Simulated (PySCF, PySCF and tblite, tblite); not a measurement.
# C8H11N: conformers and averaged spectra

Which conformers does C8H11N (`Cc1cccc(C)c1N`) populate, and what do their averaged NMR parameters look like?

Computed with tblite 0.8.0 (tight binding) and PySCF 2.14.0 (DFT, with response routines of our own); each step states its level. Atoms count from 0 throughout.

### 1 The molecule as given

20 atoms, charge 0, multiplicity 1; geometry from: MMFF94s geometry.

Bonds of the start (Å): C0–C1 1.52, C0–H10 1.09, C0–H11 1.09, C0–H9 1.09, C1–C2 1.39, C1–C7 1.40, C2–C3 1.40, C2–H12 1.08, C3–C4 1.40, C3–H13 1.08, C4–C5 1.40, C4–H14 1.09, C5–C6 1.50, C5–C7 1.42, C6–H15 1.11, C6–H16 1.09, C6–H17 1.09, C7–N8 1.40, N8–H18 1.00, N8–H19 1.01.

### 2 GFN2-xTB relaxation, conformer 1

Job settings and geometry (Å):

```
{"job": {"xc": "GFN2-xTB", "basis": "xTB", "kind": "relax"}, "charge": 0, "multiplicity": 1}
C      2.616700     0.047200    -0.011000
C      1.144600     0.424100    -0.057200
C      0.812000     1.771900    -0.162800
C     -0.531800     2.175300    -0.202900
C     -1.535500     1.207800    -0.090900
C     -1.220700    -0.153800     0.018500
C     -2.338900    -1.145000     0.129600
C      0.142400    -0.556000     0.033600
N      0.470600    -1.906400     0.181100
H      2.854200    -0.594100    -0.855700
H      3.248000     0.933200    -0.068200
H      2.841700    -0.470900     0.926500
H      1.571400     2.538200    -0.223500
H     -0.784200     3.218700    -0.287600
H     -2.576100     1.540700    -0.111200
H     -2.265100    -1.703600     1.085200
H     -2.313300    -1.842300    -0.706800
H     -3.319200    -0.661200     0.124000
H      1.424800    -2.202900     0.113500
H     -0.246800    -2.610500     0.162400
```

On the command line:

```bash
OMP_NUM_THREADS=1 python ens_run.py task.json out
```

This one command runs the whole study; its stages follow in the order run.

The program printed:

```text
step      E/eV     max force
  0    -697.97787    1.112
  1    -698.01927    0.500
  2    -698.03500    0.288
  3    -698.05355    0.197
  4    -698.05746    0.176
  5    -698.06366    0.182
  6    -698.06899    0.234
  7    -698.07371    0.214
  8    -698.07640    0.190
  9    -698.07918    0.168
 10    -698.08314    0.202
 11    -698.08794    0.243
 12    -698.09267    0.168
 13    -698.09540    0.082
 14    -698.09616    0.058
 15    -698.09672    0.048
 16    -698.09721    0.049
 17    -698.09760    0.044
 18    -698.09794    0.049
 19    -698.09830    0.049
 20    -698.09871    0.054
 21    -698.09911    0.047
 22    -698.09942    0.033
 23    -698.09942    0.033
 24    -698.09953    0.030
 25    -698.09970    0.022
 26    -698.09974    0.018
 27    -698.09980    0.018
 28    -698.09987    0.022
 29    -698.09995    0.024
 30    -698.10002    0.025
 31    -698.10009    0.027
 32    -698.10017    0.026
 33    -698.10026    0.021
 34    -698.10032    0.017
 35    -698.10037    0.014
 36    -698.10040    0.015
 37    -698.10045    0.017
 38    -698.10052    0.021
 39    -698.10062    0.024
 40    -698.10071    0.022
 41    -698.10078    0.018
 42    -698.10084    0.018
 43    -698.10089    0.017
 44    -698.10093    0.013
 45    -698.10096    0.016
 46    -698.10099    0.013
 47    -698.10101    0.013
 48    -698.10102    0.012
 49    -698.10104    0.011
 50    -698.10105    0.011
 51    -698.10107    0.010
 52    -698.10108    0.010
 53    -698.10109    0.008
 54    -698.10110    0.007
 55    -698.10112    0.009
 56    -698.10113    0.007
 57    -698.10113    0.007
 58    -698.10114    0.005
 59    -698.10114    0.005
 60    -698.10115    0.005
 61    -698.10115    0.004
 62    -698.10115    0.003
```

Relaxing gained 0.123 eV and moved the atoms by 0.07 Å on average (rms).

### 3 DFT optimisation, start 1: PBE0-D3(BJ)/def2-SVP

Job settings and geometry (Å):

```
{"job": {"kind": "geom", "xc": "PBE0", "basis": "def2-SVP", "d3": "d3bj", "grid": 1, "maxiter": 40}, "charge": 0, "multiplicity": 1}
C      2.587295     0.027604     0.019266
C      1.142380     0.436132    -0.031309
C      0.795727     1.769407    -0.172123
C     -0.529506     2.162336    -0.212477
C     -1.524454     1.208015    -0.104257
C     -1.215525    -0.134444     0.037529
C     -2.309142    -1.157082     0.162181
C      0.129855    -0.528982     0.068256
N      0.458484    -1.862093     0.272747
H      2.839655    -0.632860    -0.812937
H      3.228448     0.903049    -0.041643
H      2.807224    -0.496345     0.949389
H      1.578042     2.510953    -0.251212
H     -0.784920     3.205372    -0.323060
H     -2.562127     1.509455    -0.129960
H     -2.213880    -1.710829     1.096231
H     -2.276930    -1.871119    -0.663463
H     -3.281589    -0.671810     0.147961
H      1.380393    -2.130415    -0.031145
H     -0.254579    -2.525666     0.016991
```

The program printed:

```text
step      E/eV     max force
  0     -9947.40822   0.6384
  1     -9947.45718   0.1173
  2     -9947.45789   0.0159
```

Wall time 48 s (1 thread of Arm Neoverse V1, shared host); peak memory 0.76 GiB.

Relaxing gained 0.050 eV and moved the atoms by 0.02 Å on average (rms).

### 4 Shieldings, conformer 1: PBE0/pcSseg-1 in chloroform

Job settings and geometry (Å):

```
{"job": {"xc": "PBE0", "basis": "pcSseg-1", "solvent": "chloroform", "kind": "nmr", "pop": true}, "charge": 0, "multiplicity": 1}
C      2.586475     0.018859     0.023408
C      1.150277     0.447005    -0.032006
C      0.797045     1.789113    -0.174605
C     -0.536017     2.189007    -0.215140
C     -1.534718     1.224824    -0.107763
C     -1.227414    -0.128294     0.036563
C     -2.304004    -1.164187     0.166637
C      0.128155    -0.521803     0.069171
N      0.455681    -1.854064     0.258781
H      2.847631    -0.661720    -0.807854
H      3.261271     0.883055    -0.042064
H      2.814074    -0.515773     0.961890
H      1.593232     2.534984    -0.253333
H     -0.794564     3.243965    -0.327035
H     -2.586746     1.523162    -0.133102
H     -2.210539    -1.728933     1.110435
H     -2.270334    -1.901991    -0.656120
H     -3.301423    -0.704549     0.148336
H      1.381146    -2.133213    -0.037541
H     -0.254376    -2.528769     0.008307
```

The program printed:

```text
coarse grid: 16576 points
cycle   1  E = -365.6550822416  dE =  1.330e+00  |g| = 4.477e-01  |ddm| = 4.335e+00
cycle   2  E = -365.6583624524  dE = -3.280e-03  |g| = 4.534e-01  |ddm| = 9.758e-01
cycle   3  E = -365.7101615241  dE = -5.180e-02  |g| = 5.467e-02  |ddm| = 4.419e-01
cycle   4  E = -365.7105700532  dE = -4.085e-04  |g| = 3.713e-02  |ddm| = 8.760e-02
cycle   5  E = -365.7109384515  dE = -3.684e-04  |g| = 5.804e-03  |ddm| = 4.725e-02
cycle   6  E = -365.7109456422  dE = -7.191e-06  |g| = 2.238e-03  |ddm| = 6.871e-03
final grid: 159752 points
cycle   7  E = -365.7621636038  dE = -5.338e-05  |g| = 9.474e-03  |ddm| = 6.398e-02
cycle   8  E = -365.7621584166  dE =  5.187e-06  |g| = 1.083e-02  |ddm| = 1.903e-02
cycle   9  E = -365.7621850930  dE = -2.668e-05  |g| = 1.338e-03  |ddm| = 9.526e-03
cycle  10  E = -365.7621855488  dE = -4.558e-07  |g| = 2.695e-04  |ddm| = 1.531e-03
cycle  11  E = -365.7621855646  dE = -1.584e-08  |g| = 1.236e-04  |ddm| = 3.254e-04
cycle  12  E = -365.7621855683  dE = -3.653e-09  |g| = 2.080e-05  |ddm| = 1.496e-04
cycle  13  E = -365.7621855684  dE = -9.811e-11  |g| = 6.401e-06  |ddm| = 3.043e-05
converged SCF energy = -365.7621855684

GIAO shielding tensors (ppm)
atom      isotropic    diamagn.    paramagn.     s11        s22        s33       span
  0 C      165.688     245.636     -79.948    154.665    157.689    184.709     30.044
  1 C       61.012     261.793    -200.781    -23.828     37.075    169.788    193.616
  2 C       51.032     252.012    -200.979    -51.853     49.655    155.295    207.148
  3 C       64.092     255.847    -191.756    -40.004     59.053    173.226    213.230
  4 C       51.029     252.009    -200.980    -51.860     49.665    155.281    207.141
  5 C       61.002     261.804    -200.802    -23.867     37.086    169.788    193.655
  6 C      165.674     245.639     -79.965    154.650    157.681    184.690     30.040
  7 C       35.625     251.451    -215.826    -54.293     12.678    148.490    202.783
  8 N      192.988     320.707    -127.719    170.928    196.354    211.681     40.754
  9 H       29.124      29.101       0.024     24.544     27.669     35.160     10.615
 10 H       28.982      28.698       0.285     23.658     28.230     35.059     11.401
 11 H       29.088      28.898       0.190     24.469     27.728     35.067     10.599
 12 H       24.087      32.166      -8.079     20.213     24.200     27.849      7.637
 13 H       24.502      30.627      -6.125     20.944     26.071     26.491      5.547
 14 H       24.088      32.168      -8.080     20.213     24.199     27.851      7.638
 15 H       29.089      28.894       0.195     24.476     27.719     35.073     10.597
 16 H       29.124      29.104       0.019     24.539     27.678     35.154     10.615
 17 H       28.983      28.700       0.283     23.658     28.232     35.058     11.400
 18 H       27.770      33.567      -5.797     19.401     28.107     35.803     16.402
 19 H       27.772      33.568      -5.796     19.405     28.108     35.804     16.399
```

Run time: 43 s. Hardware: 1 thread of Arm Neoverse V1, shared host; peak memory 1.1 GiB.

In short: HOMO -5.77 eV, LUMO 0.15 eV; dipole 2.53 D.

The fields below are evaluated on a grid from the run's orbitals.

Frontier orbitals at PBE0/pcSseg-1, with the share of their density that lies nearest to each atom:

```tsv
orbital	energy (eV)	lies on
HOMO	-5.77	N8 23 %; C3 18 %; C1, C5, C7 about 13 % each
LUMO	0.15	4 C atoms about 18 % each
```

ELF in a plane through or near 16 of the atoms.

Ten even steps from ' ' (0.00) to '@' (1.00):
```
                                                        
                                                        
                          ==--..                        
                      ..%%@@@@%%                        
                ..      %%@@@@%%      ..                
            ::@@@@@@++..==####==..++@@@@@@::            
            ==@@@@@@@@++%%::--%%++@@@@@@@@==            
              ==@@@@==##**####**@@--@@@@==              
        ##@@%%::  ::##@@##....##@@%%::  ::%%@@##        
      ==@@@@@@@@++**::++==++++====--**++@@@@@@@@==      
      --@@@@@@##..%%%%--@@====@@--%%%%::##@@@@@@--      
        ..--==----====::==----==::====----==--..        
            ::==++--  ..==++++==..  --++==::            
              ....  ..@@@@++++@@@@::  ....              
                    ++@@@@****@@@@++                    
                      ::::    ::::                      
                                                        
                                                        
                                                        
                                                        
```
The map spans 12.0 Å across and 11.9 Å up, centred on the molecule. Atoms in the plane (x, y in Å): C0 (-2.5, -0.6), C1 (-1.2, 0.2), C2 (-1.2, 1.6), C3 (0.0, 2.3), C4 (1.2, 1.6), C5 (1.2, 0.2), C6 (2.5, -0.6), C7 (0.0, -0.5), N8 (0.0, -1.9), H10 (-3.4, 0.1), H12 (-2.2, 2.1), H13 (0.0, 3.4), H14 (2.2, 2.1), H17 (3.4, 0.1), H18 (-0.8, -2.4), H19 (0.8, -2.4).

On the surface of density 0.002 e/bohr³ the electrostatic potential runs from -1.30 V near C3 to 1.87 V near H19.

### 5 Single-point energy, conformer 1: B3LYP/def2-SVPD in chloroform

The job, as its differences from that of step 4:

```diff
@@ -1,2 +1,2 @@
-{"job": {"xc": "PBE0", "basis": "pcSseg-1", "solvent": "chloroform", "kind": "nmr", "pop": true}, "charge": 0, "multiplicity": 1}
+{"job": {"xc": "B3LYP", "basis": "def2-SVPD", "solvent": "chloroform", "kind": "sp"}, "charge": 0, "multiplicity": 1}
 C      2.586475     0.018859     0.023408
```

The program printed:

```text
coarse grid: 16576 points
cycle   1  E = -365.8706102556  dE =  1.167e+00  |g| = 4.957e-01  |ddm| = 2.038e+01
cycle   2  E = -365.8563879032  dE =  1.422e-02  |g| = 5.584e-01  |ddm| = 5.835e+00
cycle   3  E = -365.9394537194  dE = -8.307e-02  |g| = 5.542e-02  |ddm| = 2.731e+00
cycle   4  E = -365.9397868837  dE = -3.332e-04  |g| = 4.087e-02  |ddm| = 2.659e-01
cycle   5  E = -365.9402403907  dE = -4.535e-04  |g| = 7.652e-03  |ddm| = 1.516e-01
cycle   6  E = -365.9402539581  dE = -1.357e-05  |g| = 2.898e-03  |ddm| = 3.560e-02
cycle   7  E = -365.9402558156  dE = -1.857e-06  |g| = 3.430e-04  |ddm| = 1.515e-02
final grid: 159752 points
cycle   8  E = -366.0088641980  dE = -7.635e-05  |g| = 5.822e-03  |ddm| = 4.809e-01
cycle   9  E = -366.0088625687  dE =  1.629e-06  |g| = 6.422e-03  |ddm| = 6.957e-02
cycle  10  E = -366.0088735379  dE = -1.097e-05  |g| = 3.933e-04  |ddm| = 3.051e-02
cycle  11  E = -366.0088735559  dE = -1.801e-08  |g| = 2.822e-04  |ddm| = 2.575e-03
cycle  12  E = -366.0088735749  dE = -1.898e-08  |g| = 6.016e-05  |ddm| = 1.186e-03
cycle  13  E = -366.0088735757  dE = -8.081e-10  |g| = 2.532e-05  |ddm| = 2.167e-04
converged SCF energy = -366.0088735757
```

Run time: 23 s. Hardware: 1 thread of Arm Neoverse V1, shared host; peak memory 1.1 GiB.

Key values: HOMO -5.59 eV, LUMO -0.07 eV; dipole 2.38 D.

### 6 Couplings, conformer 1: B3LYP/pcSseg-1+pcJ-1

The job, as its differences from that of step 5:

```diff
@@ -1,2 +1,2 @@
-{"job": {"xc": "B3LYP", "basis": "def2-SVPD", "solvent": "chloroform", "kind": "sp"}, "charge": 0, "multiplicity": 1}
+{"job": {"xc": "B3LYP", "basis": {"default": "pcSseg-1", "H": "pcJ-1"}, "nuclei": ["H", "F", "P", "Si", "B"], "kind": "j"}, "charge": 0, "multiplicity": 1}
 C      2.586475     0.018859     0.023408
```

The program printed:

```text
coarse grid: 16576 points
cycle   1  E = -366.0689799603  dE =  1.242e+00  |g| = 5.431e-01  |ddm| = 4.055e+00
cycle   2  E = -366.0468412526  dE =  2.214e-02  |g| = 6.252e-01  |ddm| = 1.257e+00
cycle   3  E = -366.1487654303  dE = -1.019e-01  |g| = 7.019e-02  |ddm| = 7.073e-01
cycle   4  E = -366.1493093244  dE = -5.439e-04  |g| = 5.265e-02  |ddm| = 1.175e-01
cycle   5  E = -366.1500728598  dE = -7.635e-04  |g| = 8.334e-03  |ddm| = 6.686e-02
cycle   6  E = -366.1500881438  dE = -1.528e-05  |g| = 3.172e-03  |ddm| = 1.052e-02
cycle   7  E = -366.1500902499  dE = -2.106e-06  |g| = 2.947e-04  |ddm| = 2.863e-03
final grid: 159752 points
cycle   8  E = -366.2209426527  dE = -6.348e-05  |g| = 6.810e-03  |ddm| = 5.293e-02
cycle   9  E = -366.2209394441  dE =  3.209e-06  |g| = 7.708e-03  |ddm| = 1.424e-02
cycle  10  E = -366.2209545878  dE = -1.514e-05  |g| = 6.441e-04  |ddm| = 7.942e-03
cycle  11  E = -366.2209546427  dE = -5.486e-08  |g| = 4.495e-04  |ddm| = 1.154e-03
cycle  12  E = -366.2209546984  dE = -5.571e-08  |g| = 7.067e-05  |ddm| = 4.908e-04
cycle  13  E = -366.2209546994  dE = -1.034e-09  |g| = 2.706e-05  |ddm| = 7.778e-05
cycle  14  E = -366.2209546996  dE = -1.642e-10  |g| = 2.300e-06  |ddm| = 2.792e-05
converged SCF energy = -366.2209546996

Indirect spin-spin couplings (Hz)
  i      j    bonds     total        FC       PSO       DSO        SD
  9 H   10 H    2    -15.363   -15.279     2.166    -2.250         -
  9 H   11 H    2    -17.020   -17.034     2.174    -2.159         -
  9 H   12 H    4     -1.355    -1.183     0.737    -0.909         -
  9 H   13 H    5      0.462     0.660     0.926    -1.123         -
  9 H   14 H    6     -1.240    -1.039     0.898    -1.098         -
  9 H   15 H    6     -0.775    -0.658     0.567    -0.685         -
  9 H   16 H    6     -0.784    -0.709     0.257    -0.333         -
  9 H   17 H    6     -0.204    -0.057     0.729    -0.877         -
  9 H   18 H    5      0.168    -0.320    -2.492     2.980         -
  9 H   19 H    5      0.465     0.625     0.896    -1.055         -
 10 H   11 H    2    -14.740   -14.632     2.209    -2.317         -
 10 H   14 H    6     -0.223    -0.025     0.909    -1.107         -
 10 H   15 H    6     -0.205    -0.059     0.718    -0.863         -
 10 H   16 H    6     -0.204    -0.057     0.730    -0.877         -
 10 H   18 H    5     -0.519    -0.420     0.847    -0.946         -
 11 H   12 H    4     -1.285    -1.107     0.795    -0.974         -
 11 H   13 H    5      0.421     0.620     0.937    -1.135         -
 11 H   14 H    6     -1.187    -0.987     0.897    -1.097         -
 11 H   15 H    6     -0.699    -0.630     0.220    -0.289         -
 11 H   16 H    6     -0.772    -0.655     0.567    -0.684         -
 11 H   17 H    6     -0.205    -0.059     0.718    -0.864         -
 11 H   18 H    5      0.395     0.061    -1.740     2.074         -
 11 H   19 H    5     -0.178     0.000     1.279    -1.457         -
 12 H   13 H    3      8.305     8.522     0.106    -0.323         -
 12 H   14 H    4      1.056     1.359     1.448    -1.752         -
 12 H   15 H    6     -1.190    -0.989     0.896    -1.097         -
 12 H   16 H    6     -1.238    -1.037     0.898    -1.099         -
 12 H   17 H    6     -0.223    -0.025     0.909    -1.107         -
 12 H   19 H    5      0.576     0.834     1.290    -1.548         -
 13 H   14 H    3      8.303     8.520     0.107    -0.324         -
 13 H   15 H    5      0.422     0.620     0.936    -1.135         -
 13 H   16 H    5      0.462     0.659     0.926    -1.124         -
 13 H   18 H    6     -0.342    -0.104     1.051    -1.288         -
 13 H   19 H    6     -0.344    -0.106     1.051    -1.288         -
 14 H   15 H    4     -1.289    -1.111     0.794    -0.972         -
 14 H   16 H    4     -1.352    -1.180     0.739    -0.911         -
 14 H   18 H    5      0.577     0.835     1.290    -1.548         -
 15 H   16 H    2    -17.029   -17.043     2.173    -2.158         -
 15 H   17 H    2    -14.732   -14.624     2.209    -2.317         -
 15 H   18 H    5     -0.180    -0.002     1.280    -1.458         -
 15 H   19 H    5      0.402     0.070    -1.731     2.062         -
 16 H   17 H    2    -15.348   -15.264     2.166    -2.250         -
 16 H   18 H    5      0.465     0.624     0.898    -1.058         -
 16 H   19 H    5      0.168    -0.322    -2.500     2.990         -
 17 H   19 H    5     -0.520    -0.420     0.847    -0.946         -
 18 H   19 H    2     -1.925    -2.283     5.060    -4.702         -
```

It took 63 s on 1 thread of Arm Neoverse V1, shared host; peak memory 1.2 GiB.

This run: HOMO -5.50 eV, LUMO 0.07 eV; dipole 1.91 D.

### 7 The ensemble: properties at PBE0/pcSseg-1 in chloroform

Job settings and geometry (Å):

```
{"job": {"study": "conf", "smiles": "Cc1cccc(C)c1N", "search": {"seed": 353, "n_embed": 90, "ff_keep": 14, "window": 3.0, "nmax": 8, "temps": [150, 200, 250, 298.15, 400], "t_ref": 298.15, "order": 0.002, "geom": true}, "level": {"nmr": {"xc": "PBE0", "basis": "pcSseg-1", "solvent": "chloroform"}, "sp": {"xc": "B3LYP", "basis": "def2-SVPD", "solvent": "chloroform"}, "j": {"xc": "B3LYP", "basis": {"default": "pcSseg-1", "H": "pcJ-1"}, "nuclei": ["H", "F", "P", "Si", "B"], "top": 4}}, "kind": "conf"}, "charge": 0, "multiplicity": 1}
C      2.586475     0.018859     0.023408
C      1.150277     0.447005    -0.032006
C      0.797045     1.789113    -0.174605
C     -0.536017     2.189007    -0.215140
C     -1.534718     1.224824    -0.107763
C     -1.227414    -0.128294     0.036563
C     -2.304004    -1.164187     0.166637
C      0.128155    -0.521803     0.069171
N      0.455681    -1.854064     0.258781
H      2.847631    -0.661720    -0.807854
H      3.261271     0.883055    -0.042064
H      2.814074    -0.515773     0.961890
H      1.593232     2.534984    -0.253333
H     -0.794564     3.243965    -0.327035
H     -2.586746     1.523162    -0.133102
H     -2.210539    -1.728933     1.110435
H     -2.270334    -1.901991    -0.656120
H     -3.301423    -0.704549     0.148336
H      1.381146    -2.133213    -0.037541
H     -0.254376    -2.528769     0.008307
```

The program printed:

```text
conformer  sym    E(xTB)   E(DFT)   G(298.15 K)  weight  dipole/D
    1     Cs      0.000    0.000    0.000   1.0000    2.376

mean shielding (ppm) by class
class atoms           150 K      200 K      250 K   298.15 K      400 K
  0 C  0,6          165.681    165.681    165.681    165.681    165.681
  1 C  1,5           61.007     61.007     61.007     61.007     61.007
  2 C  2,4           51.031     51.031     51.031     51.031     51.031
  3 C  3             64.092     64.092     64.092     64.092     64.092
  4 C  7             35.625     35.625     35.625     35.625     35.625
  5 N  8            192.988    192.988    192.988    192.988    192.988
  6 H  9,10,11       29.065     29.065     29.065     29.065     29.065
  7 H  12,14         24.088     24.088     24.088     24.088     24.088
  8 H  13            24.502     24.502     24.502     24.502     24.502
  9 H  18,19         27.771     27.771     27.771     27.771     27.771
```

It took 2.2 min on 1 thread of Arm Neoverse V1, shared host. This counts the runs that the step sums up.

The search (ETKDG and KDG, MMFF94s, GFN2-xTB) embedded 90 structures, kept 1 distinct ones after the force field and 1 after xTB; 1 was carried on (window 3.0 kcal/mol at the search's own energies). Energies: B3LYP/def2-SVPD in chloroform with D3(BJ).

The conformers at 298 K:

```tsv
no.	group	mirror pair	ΔE xTB	ΔE DFT	ΔG	weight (%)	μ (D)	C1–C7–N8–H18 (°)	A, B, C (GHz)
1	Cs	no	0.00	0.00	0.00	100.0	2.38	-23	2.27, 1.76, 1.00
```

Energies in kcal/mol. ΔG holds xTB vibrations and rotation, symmetry numbers and mirror pairs.

Shifts against references run at the same level (15N NH3 267.8, 1H TMS 31.25, 13C TMS 185.2 ppm of shielding), by class of atoms, at 298 K:

```tsv
atoms	environment	average
C7	aromatic carbon bearing nitrogen	149.5
C2, C4	aromatic CH	134.1
C1, C5	substituted aromatic carbon	124.2
C3	aromatic CH	121.1
C0, C6	methyl carbon on an aromatic ring	19.5
H12, H14	hydrogen on an aromatic CH	7.16
H13	hydrogen on an aromatic CH	6.75
H18, H19	hydrogen on an aniline-type nitrogen	3.48
H9, H10, H11 and 3 more	hydrogen on a methyl carbon on an aromatic ring	2.18
N8	aniline-type nitrogen	74.8
```

Couplings (Hz, B3LYP/pcSseg-1+pcJ-1; one pair named for each class, the eight largest averages at most for each number of bonds), from conformers that hold 100 % of the weight:

```tsv
pair	bonds	average
H9–H10	2	-15.7
H18–H19	2	-1.9
H12–H13	3	8.3
H12–H14	4	1.1
H9–H12	4	-0.9
```

Effective distances for nuclear Overhauser effects, ⟨r⁻⁶⟩^(−1/6) as a mean over all pairs of two classes, so longer than the nearest pair where a class holds remote atoms (Å): H12···H13 2.49; H9···H18 2.71; H9···H12 3.08.

### 8 Summary of results

```
                                         quantity                                                 value
                                       conformers  1; the first in weight is no. 1 (Cs), 100 % at 298 K
                          root-mean-square dipole                                                2.38 D
averaged 13C shifts (PBE0/pcSseg-1 in chloroform)                  149.5, 134.1, 124.2, 121.1, 19.5 ppm
 averaged 1H shifts (PBE0/pcSseg-1 in chloroform)                            7.16, 6.75, 3.48, 2.18 ppm
```

The search found one conformer in the window, so the averages are its own values. Protons on O, N, S or Se exchange and bind to solvent, so their values hold for the lone molecule only.
